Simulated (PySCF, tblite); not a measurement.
# C4H11FGe2O: geometry, infrared bands and NMR shifts

Wanted: the infrared bands and NMR shifts of C4H11FGe2O (`C[O][Ge@H]1[CH2][Ge@]([CH3])([F])[CH2]1`), by calculation.

The runs use tblite 0.8.0 and PySCF 2.14.0, with density-fitted response routines of our own; the level of theory stands in each step. All values are computed, except where a source is named. Atoms count from 0, in the outputs and in this text.

### Step 1. Starting geometry

19 atoms, charge 0, multiplicity 1; geometry from: force field or distance geometry start.

Bonds of the start (Å): C0–O1 1.37, O1–Ge2 1.80, Ge2–C3 1.94, C3–Ge4 1.94, Ge4–C5 1.93, Ge4–F6 1.75, Ge4–C7 1.93, C7–Ge2 1.93, C0–H8 1.10, C0–H9 1.11, C0–H10 1.10, Ge2–H11 1.56, C3–H12 1.11, C3–H13 1.10, C5–H14 1.11, C5–H15 1.11, C5–H16 1.10, C7–H17 1.09, C7–H18 1.11.

### Step 2. Geometry optimisation with GFN2-xTB

The job: settings as JSON, then the geometry in Å.

```
{"job": {"kind": "relax", "xc": "GFN2-xTB", "basis": "xTB"}, "charge": 0, "multiplicity": 1}
C     -3.049400     0.651900     0.197200
O     -1.892100     0.618700     0.930300
Ge    -0.917200    -0.755500     0.307900
C      0.189400    -0.167900    -1.175100
Ge     1.738400    -0.457100    -0.035700
C      2.549500     1.237800     0.399000
F      2.852700    -1.623600    -0.707400
C      0.638600    -1.229200     1.343900
H     -2.794300     0.639500    -0.873900
H     -3.634900     1.573700     0.394400
H     -3.642300    -0.249700     0.433000
H     -1.796400    -2.004900    -0.013600
H     -0.014400     0.896300    -1.407800
H      0.134900    -0.815000    -2.068100
H      2.262800     1.538900     1.431800
H      3.653400     1.134300     0.375300
H      2.204000     2.039100    -0.268900
H      0.740200    -0.695700     2.291700
H      0.767500    -2.322400     1.469000
```

Command:

```console
$ OMP_NUM_THREADS=1 python probes_run.py task.json out
```

The driver reads the jobs from task.json and runs them one after another.

The program printed:

```text
step      E/eV     max force
  0    -729.70187    1.804
  1    -729.87456    0.673
  2    -729.93473    0.522
  3    -730.00060    0.628
  4    -730.07110    0.592
  5    -730.11585    0.409
  6    -730.14056    0.313
  7    -730.16073    0.323
  8    -730.17708    0.337
  9    -730.19046    0.339
 10    -730.20190    0.319
 11    -730.21177    0.223
 12    -730.22254    0.286
 13    -730.23565    0.284
 14    -730.24911    0.359
 15    -730.26000    0.251
 16    -730.26793    0.194
 17    -730.27455    0.177
 18    -730.28136    0.295
 19    -730.28831    0.312
 20    -730.29444    0.219
 21    -730.30020    0.195
 22    -730.30739    0.222
 23    -730.31675    0.306
 24    -730.32590    0.294
 25    -730.33231    0.223
 26    -730.33619    0.139
 27    -730.33907    0.181
 28    -730.34242    0.226
 29    -730.34577    0.187
 30    -730.34812    0.113
 31    -730.34937    0.083
 32    -730.35031    0.096
 33    -730.35147    0.136
 34    -730.35294    0.144
 35    -730.35443    0.111
 36    -730.35552    0.074
 37    -730.35625    0.066
 38    -730.35692    0.082
 39    -730.35766    0.093
 40    -730.35837    0.068
 41    -730.35900    0.052
 42    -730.35957    0.049
 43    -730.36016    0.070
 44    -730.36073    0.062
 45    -730.36109    0.038
 46    -730.36128    0.031
 47    -730.36145    0.034
 48    -730.36166    0.046
 49    -730.36193    0.056
 50    -730.36224    0.053
 51    -730.36255    0.042
 52    -730.36281    0.037
 53    -730.36303    0.035
 54    -730.36325    0.037
 55    -730.36349    0.040
 56    -730.36380    0.051
 57    -730.36414    0.052
 58    -730.36444    0.041
 59    -730.36470    0.038
 60    -730.36495    0.040
 61    -730.36521    0.043
 62    -730.36545    0.041
 63    -730.36563    0.036
 64    -730.36579    0.034
 65    -730.36598    0.032
 66    -730.36619    0.036
 67    -730.36642    0.034
 68    -730.36663    0.035
 69    -730.36682    0.037
 70    -730.36700    0.039
 71    -730.36715    0.034
 72    -730.36730    0.028
 73    -730.36748    0.039
 74    -730.36774    0.048
 75    -730.36806    0.045
 76    -730.36832    0.037
 77    -730.36853    0.045
 78    -730.36869    0.036
 79    -730.36911    0.042
 80    -730.36941    0.051
 81    -730.36984    0.043
 82    -730.37011    0.036
 83    -730.37038    0.034
 84    -730.37073    0.048
 85    -730.37122    0.068
 86    -730.37174    0.060
 87    -730.37206    0.102
 88    -730.37263    0.066
 89    -730.37320    0.060
 90    -730.37471    0.128
 91    -730.37553    0.063
 92    -730.37639    0.051
 93    -730.37644    0.153
 94    -730.37757    0.045
 95    -730.37798    0.044
 96    -730.37893    0.105
 97    -730.37963    0.049
 98    -730.38025    0.048
 99    -730.38143    0.046
100    -730.38195    0.049
101    -730.38260    0.053
102    -730.38315    0.064
103    -730.38355    0.054
104    -730.38391    0.044
105    -730.38413    0.043
106    -730.38430    0.034
107    -730.38453    0.036
108    -730.38484    0.030
109    -730.38504    0.029
110    -730.38520    0.034
111    -730.38540    0.034
112    -730.38568    0.038
113    -730.38599    0.049
114    -730.38627    0.032
115    -730.38651    0.041
116    -730.38677    0.045
117    -730.38702    0.044
118    -730.38731    0.038
119    -730.38754    0.026
120    -730.38765    0.027
121    -730.38771    0.037
122    -730.38779    0.019
123    -730.38791    0.020
124    -730.38803    0.026
125    -730.38815    0.023
126    -730.38827    0.025
127    -730.38844    0.027
128    -730.38863    0.028
129    -730.38883    0.036
130    -730.38902    0.035
131    -730.38919    0.061
132    -730.38939    0.042
133    -730.38965    0.024
134    -730.38991    0.027
135    -730.39002    0.026
136    -730.39018    0.019
137    -730.39032    0.023
138    -730.39044    0.019
139    -730.39053    0.020
140    -730.39061    0.018
141    -730.39069    0.016
142    -730.39078    0.015
143    -730.39084    0.015
144    -730.39089    0.017
145    -730.39093    0.017
146    -730.39097    0.025
147    -730.39104    0.024
148    -730.39117    0.036
149    -730.39130    0.036
150    -730.39147    0.033
151    -730.39162    0.022
152    -730.39175    0.020
153    -730.39186    0.024
154    -730.39198    0.021
155    -730.39208    0.017
156    -730.39216    0.021
157    -730.39222    0.019
158    -730.39229    0.023
159    -730.39239    0.029
160    -730.39252    0.023
161    -730.39259    0.018
162    -730.39266    0.016
163    -730.39271    0.015
164    -730.39277    0.017
165    -730.39282    0.015
166    -730.39286    0.013
167    -730.39289    0.012
168    -730.39291    0.011
169    -730.39294    0.010
170    -730.39297    0.008
```

Hardware: 1 thread of Arm Neoverse N1, shared host.

The steps of the relaxation: (not every step is listed)

| step | energy from step 0 (eV) | largest force (eV/Å) |
| --- | --- | --- |
| 0 | 0.0000 | 1.8040 |
| 1 | -0.1727 | 0.6733 |
| 2 | -0.2329 | 0.5215 |
| 3 | -0.2987 | 0.6276 |
| 4 | -0.3692 | 0.5923 |
| 5 | -0.4140 | 0.4086 |
| 6 | -0.4387 | 0.3130 |
| 7 | -0.4589 | 0.3235 |
| 8 | -0.4752 | 0.3375 |
| 23 | -0.6149 | 0.3060 |
| 38 | -0.6550 | 0.0825 |
| 53 | -0.6612 | 0.0347 |
| 68 | -0.6648 | 0.0354 |
| 83 | -0.6685 | 0.0345 |
| 98 | -0.6784 | 0.0481 |
| 113 | -0.6841 | 0.0494 |
| 128 | -0.6868 | 0.0281 |
| 143 | -0.6890 | 0.0145 |
| 158 | -0.6904 | 0.0231 |
| 165 | -0.6910 | 0.0153 |
| 166 | -0.6910 | 0.0125 |
| 167 | -0.6910 | 0.0117 |
| 168 | -0.6910 | 0.0108 |
| 169 | -0.6911 | 0.0102 |
| 170 | -0.6911 | 0.0077 |

Distances of close pairs at the start and the end, largest changes first:

| bond | before (Å) | after (Å) | change (Å) |
| --- | --- | --- | --- |
| Ge2–Ge4 | 2.694 | 2.792 | +0.098 |
| Ge4–C7 | 1.926 | 2.011 | +0.085 |
| Ge2–C3 | 1.941 | 2.009 | +0.067 |
| C3–Ge4 | 1.945 | 2.009 | +0.064 |
| Ge4–C5 | 1.929 | 1.991 | +0.063 |
| Ge2–C7 | 1.928 | 1.988 | +0.060 |
| Ge4–F6 | 1.747 | 1.795 | +0.048 |
| C0–O1 | 1.370 | 1.410 | +0.039 |

The next job starts from the end point, and lists it.

### Step 3. Harmonic vibrations with GFN2-xTB

The job: settings as JSON, then the geometry in Å.

```
{"job": {"kind": "ir", "xc": "GFN2-xTB", "basis": "xTB"}, "charge": 0, "multiplicity": 1}
C     -3.163575     0.727141     0.357499
O     -1.984003     0.191886     0.914096
Ge    -0.974241    -1.056358     0.159478
C      0.166821    -0.326049    -1.323575
Ge     1.706931    -0.301864    -0.033963
C      2.709137     1.369736     0.374665
F      2.953796    -1.447393    -0.631362
C      0.599111    -1.233739     1.361506
H     -2.947923     1.332502    -0.526037
H     -3.618504     1.360384     1.120298
H     -3.870197    -0.058100     0.078455
H     -1.874333    -2.257985    -0.173506
H     -0.122208     0.645336    -1.714589
H      0.311431    -1.004870    -2.158412
H      2.024175     2.111418     0.771986
H      3.483167     1.164877     1.108012
H      3.173001     1.753678    -0.529168
H      0.508272    -0.706509     2.305792
H      0.909337    -2.254841     1.561692
```

The program printed:

```text
mode    cm-1     km/mol
  1      29.1      1.36
  2      59.5      3.94
  3      84.3      2.87
  4      92.0      0.57
  5     100.6      0.10
  6     117.0      1.73
  7     137.5      9.02
  8     144.4      5.61
  9     155.5      7.08
 10     199.2     19.15
 11     225.7      3.95
 12     254.5      2.04
 13     432.9    106.97
 14     464.1     11.56
 15     474.0     40.25
 16     487.5    124.47
 17     518.8      6.58
 18     550.0     70.25
 19     563.4      8.34
 20     600.5    134.72
 21     631.8    191.03
 22     637.3      7.81
 23     662.7    170.24
 24     756.0    110.94
 25     757.4     99.91
 26     869.7      2.67
 27     898.1      1.65
 28     996.3      1.36
 29    1009.9     28.84
 30    1052.7    177.49
 31    1131.4      2.57
 32    1138.8      7.81
 33    1280.9      3.85
 34    1392.4      3.35
 35    1398.5      5.33
 36    1413.7      1.16
 37    1429.9      0.53
 38    1437.0      3.30
 39    1481.5      5.08
 40    1486.7      2.16
 41    1718.9    658.15
 42    2934.5     43.51
 43    2946.4     39.91
 44    2980.2     34.08
 45    2997.8     16.30
 46    3006.4     15.18
 47    3008.4      4.04
 48    3011.4     20.50
 49    3019.4      2.07
 50    3026.2     15.66
 51    3035.4     16.20
```

The strongest bands and the atoms that carry them (share of the mass-weighted mode):

| cm⁻¹ | km/mol | atoms |
| --- | --- | --- |
| 433 | 107.0 | F6 71 %, Ge4 13 % |
| 488 | 124.5 | C7 22 %, C3 21 %, C5 11 %, Ge2 10 % |
| 600 | 134.7 | H11 39 %, C3 21 % |
| 632 | 191.0 | H11 33 %, C7 23 %, C3 13 %, H18 13 % |
| 663 | 170.2 | H11 44 %, C3 13 %, H13 10 % |
| 756 | 110.9 | H15 47 %, C5 16 %, H16 15 %, H14 14 % |
| 1053 | 177.5 | O1 49 %, C0 46 % |
| 1719 | 658.1 | H11 98 % |

### Step 4. Shielding tensors: PBE0/pcSseg-1

Same as in step 3 but for these lines:

```diff
@@ -1,2 +1,2 @@
-{"job": {"kind": "ir", "xc": "GFN2-xTB", "basis": "xTB"}, "charge": 0, "multiplicity": 1}
+{"job": {"kind": "nmr", "xc": "PBE0", "basis": "pcSseg-1"}, "charge": 0, "multiplicity": 1}
 C     -3.163575     0.727141     0.357499
```

Method: GIAO PBE0/pcSseg-1 NMR shielding, non-relativistic, gas phase.

The program printed:

```text
coarse grid: 73224 points
cycle   1  E = -4486.5399521740  dE = -7.562e-01  |g| = 1.560e+00  |ddm| = 4.080e+00
cycle   2  E = -4486.1395034178  dE =  4.004e-01  |g| = 2.159e+00  |ddm| = 2.511e+00
cycle   3  E = -4486.7873148978  dE = -6.478e-01  |g| = 3.534e-01  |ddm| = 1.884e+00
cycle   4  E = -4486.8071916842  dE = -1.988e-02  |g| = 1.095e-01  |ddm| = 3.133e-01
cycle   5  E = -4486.8090905923  dE = -1.899e-03  |g| = 1.877e-02  |ddm| = 9.177e-02
cycle   6  E = -4486.8091616081  dE = -7.102e-05  |g| = 7.540e-03  |ddm| = 2.211e-02
cycle   7  E = -4486.8091723128  dE = -1.070e-05  |g| = 1.788e-03  |ddm| = 6.883e-03
cycle   8  E = -4486.8091729326  dE = -6.198e-07  |g| = 5.001e-04  |ddm| = 1.823e-03
final grid: 152816 points
cycle   9  E = -4486.8091897399  dE = -6.306e-08  |g| = 6.932e-04  |ddm| = 1.991e-03
cycle  10  E = -4486.8091896085  dE =  1.314e-07  |g| = 1.075e-03  |ddm| = 1.417e-03
cycle  11  E = -4486.8091898398  dE = -2.312e-07  |g| = 6.979e-05  |ddm| = 8.469e-04
cycle  12  E = -4486.8091898407  dE = -8.768e-10  |g| = 1.350e-05  |ddm| = 6.068e-05
converged SCF energy = -4486.8091898407

GIAO shielding tensors (ppm)
atom      isotropic    diamagn.    paramagn.     s11        s22        s33       span
  0 C      129.771     241.032    -111.261    100.736    102.989    185.590     84.854
  1 O      321.723     403.935     -82.212    271.240    332.880    361.050     89.810
  2 Ge    1285.226    2757.496   -1472.270   1185.992   1230.108   1439.577    253.585
  3 C      159.115     257.935     -98.820    120.272    173.936    183.138     62.867
  4 Ge    1168.259    2756.046   -1587.787   1087.503   1142.037   1275.238    187.735
  5 C      179.171     254.042     -74.871    168.577    173.429    195.505     26.928
  6 F      357.000     475.504    -118.503    325.694    370.699    374.609     48.915
  7 C      157.808     259.011    -101.203    114.991    175.359    183.075     68.084
  8 H       27.964      29.912      -1.947     23.047     25.831     35.014     11.967
  9 H       27.573      27.737      -0.163     22.922     24.781     35.016     12.094
 10 H       28.119      27.719       0.400     23.706     25.191     35.460     11.754
 11 H       25.526      29.405      -3.879     18.785     20.677     37.116     18.331
 12 H       30.015      33.413      -3.398     24.715     28.254     37.077     12.363
 13 H       29.979      31.647      -1.668     24.937     27.641     37.358     12.421
 14 H       31.075      32.792      -1.717     25.909     29.415     37.901     11.992
 15 H       30.752      28.153       2.599     26.009     27.694     38.555     12.547
 16 H       30.763      29.171       1.592     26.077     27.724     38.488     12.411
 17 H       30.053      32.551      -2.498     24.839     27.963     37.358     12.519
 18 H       29.737      31.023      -1.286     24.648     27.463     37.100     12.453
```

It took 97 s on 1 thread of Arm Neoverse N1, shared host; peak memory 1.1 GiB.

The references, computed at this level on geometries of the same kind, shield at (ppm): 1H TMS 31.72, 13C TMS 186.9, 19F CFCl3 170.9, 17O H2O 336.1, 73Ge GeMe4 1331. Their shielding less the atom's gives the shift. The references are single molecules in the gas phase, so shifts against H2O, NH3, PH3, H3PO4 or CFCl3 are not on the usual liquid scales and can be off by tens of ppm. Atoms listed in one row are averaged.

| atoms | environment | σ (ppm) | δ (ppm) |
| --- | --- | --- | --- |
| C0 | methyl carbon bonded to O | 129.8 | 57.2 |
| C3, C7 | sp3 CH2 bonded to 2 Ge | 158.5 | 28.5 |
| C5 | methyl carbon bonded to Ge | 179.2 | 7.8 |
| H11 |  | 25.53 | 6.19 |
| H8, H9, H10 | hydrogen on a methyl carbon bonded to O | 27.89 | 3.83 |
| H13, H18 | hydrogen on an sp3 CH2 bonded to 2 Ge | 29.86 | 1.86 |
| H12, H17 | hydrogen on an sp3 CH2 bonded to 2 Ge | 30.03 | 1.68 |
| H14, H15, H16 | hydrogen on a methyl carbon bonded to Ge | 30.86 | 0.85 |
| O1 | oxygen bonded to C, Ge | 321.7 | 14.4 |
| Ge4 |  | 1168 | 163 |
| Ge2 |  | 1285 | 46 |
| F6 | fluorine bonded to Ge | 357.0 | -186.1 |

Charges from the same density, by scheme (e):

| atoms | Mulliken | IAO | Hirshfeld | ESP fit |
| --- | --- | --- | --- | --- |
| C0 | 0.00 | -0.20 | -0.05 | -0.12 |
| O1 | -0.73 | -0.61 | -0.25 | -0.45 |
| Ge2 | 0.86 | 0.98 | 0.44 | 0.88 |
| C3, C7 | -0.73 | -0.79 | -0.25 | -0.92 |
| Ge4 | 1.04 | 1.17 | 0.49 | 1.13 |
| C5 | -0.56 | -0.68 | -0.19 | -0.84 |
| F6 | -0.51 | -0.54 | -0.28 | -0.44 |

Mayer bond orders: C0–O1 0.92, O1–Ge2 0.82, Ge2–C3 0.90, C3–Ge4 0.89, Ge4–C5 0.97, Ge4–F6 0.80, Ge4–C7 0.89, C7–Ge2 0.94.

Ring of atoms Ge2, C3, Ge4, C7: NICS(0) -0.6, NICS(1) -1.2, NICS(1)zz 4.9 ppm (means of both faces).

### Step 5. Outcome

| quantity | value |
| --- | --- |
| strongest single infrared mode (GFN2-xTB) | 1719 cm⁻¹, 658 km/mol |
| zero-point energy (GFN2-xTB) | 84.7 kcal/mol |
| 13C shifts against TMS (PBE0/pcSseg-1, means over atoms taken as alike) | 57.2, 28.5, 7.8 ppm |
| 1H shifts against TMS (PBE0/pcSseg-1, means over atoms taken as alike) | 6.19, 3.83, 1.86, 1.68, 0.85 ppm |
| 17O shifts against H2O (PBE0/pcSseg-1) | 14.4 ppm |
| 73Ge shifts against GeMe4 (PBE0/pcSseg-1) | 163, 46 ppm |
| 19F shifts against CFCl3 (PBE0/pcSseg-1) | -186.1 ppm |

What this shows: Relaxing lowered the energy by 0.691 eV in 170 steps; the close pair that moved most is Ge2–Ge4, from 2.694 to 2.792 Å. No mode is imaginary among the 51: a minimum at this level. The strongest single mode, at 1719 cm⁻¹, moves mainly H11. Unscaled tight-binding wavenumbers are off by several per cent, some by more. Its intensities can rank the bands wrongly. C0 (methyl carbon bonded to O) lies farthest downfield among carbon, at 57.2 ppm; pulled downfield by the heteroatom. At PBE0/pcSseg-1: The widest tensor belongs to Ge2: span 254 ppm, with a paramagnetic part of -1472 ppm. Spin-orbit coupling is left out, which matters for shieldings and couplings at and beside the heavy atoms.
